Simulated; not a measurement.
CH6AsNO, SMILES OCN[AsH2]: an atomisation energy, run with an electronic-structure code, Python API.

`tae_ch6asno.py`:
```python
'''Atomisation energy of CH6AsNO at the given geometry.'''

from collections import Counter
from dataclasses import dataclass

import dft as az


@dataclass(frozen=True)
class RunConfig:
    basis_set: str = '6-31G*'
    functional: str = 'hf'


settings = RunConfig()


def single_point(molecule, charge=0, unpaired=0):
    calc = molecule.calculation().basis(gaussian=settings.basis_set).functional(settings.functional)
    if charge:
        calc = calc.charge(charge)
    if unpaired:
        calc = calc.spin('collinear', total=unpaired)
    report = calc.run(threads=1).report
    if report['published_state_doubts']:
        print('  doubts:', report['published_state_doubts'])
    return report['free_energy_ev']

GEOMETRY = '''
O    -0.83320    1.64370   -0.69670
C    -0.10610    0.72010   -0.05970
N    -0.49420   -0.60840   -0.55760
As    0.63280   -1.93780    0.36540
H    -1.80770    1.56270   -0.39420
H     0.96730    0.95080   -0.27320
H    -0.23720    0.79440    1.04410
H    -0.15770   -0.64980   -1.56050
H     0.21430   -1.37610    1.83150
H     1.90470   -1.15070    0.30380
'''

geometry = az.Crystal.molecule()
for line in GEOMETRY.strip().splitlines():
    symbol, *xyz = line.split()
    geometry = geometry.atom(symbol, [float(v) for v in xyz])

# unpaired electrons of the ground-state atoms
unpaired = {'O': 2, 'C': 2, 'N': 3, 'As': 3, 'H': 1}
counts = Counter(site.symbol for site in geometry.cartesian_sites)
atom_energy = {s: single_point(az.Crystal.molecule().atom(s, (0, 0, 0)), 0, unpaired[s]) for s in counts}
whole = single_point(geometry, 0, 0)
for s, e in atom_energy.items():
    print(f'{s:2s} x{counts[s]}  {e:14.5f} eV')
print(f'CH6AsNO: {whole:.5f} eV')
split = sum(counts[s] * e for s, e in atom_energy.items()) - whole
print(f'atomisation energy (no zero-point term): {23.060548 * split:.1f} kcal/mol, {split / sum(counts.values()):.3f} eV an atom')
```

What does it cost to take this molecule apart into atoms?

482.7 kcal/mol from the electronic energies, without the zero-point term.

What the script printed:

Output of `python tae_ch6asno.py`:
```text
O  x1     -2034.97450 eV
C  x1     -1025.34844 eV
N  x1     -1479.90327 eV
As x1    -60787.65567 eV
H  x6       -13.55761 eV
CH6AsNO: -65430.15939 eV
atomisation energy (no zero-point term): 482.7 kcal/mol, 2.093 eV an atom
```

Total energies depend on the basis set; only differences at equal settings carry meaning. The geometry is a force-field or estimated start, not a minimum of this method, and the basis set is short of its limit. All parts are taken at fixed geometry, without zero-point energy. Hartree-Fock leaves correlation out, so bond, atomisation and ionisation energies come out well too low. Finished in 2.1 s on 1 thread of Arm Neoverse V1, with other jobs on the host, peak memory 0.22 GiB.
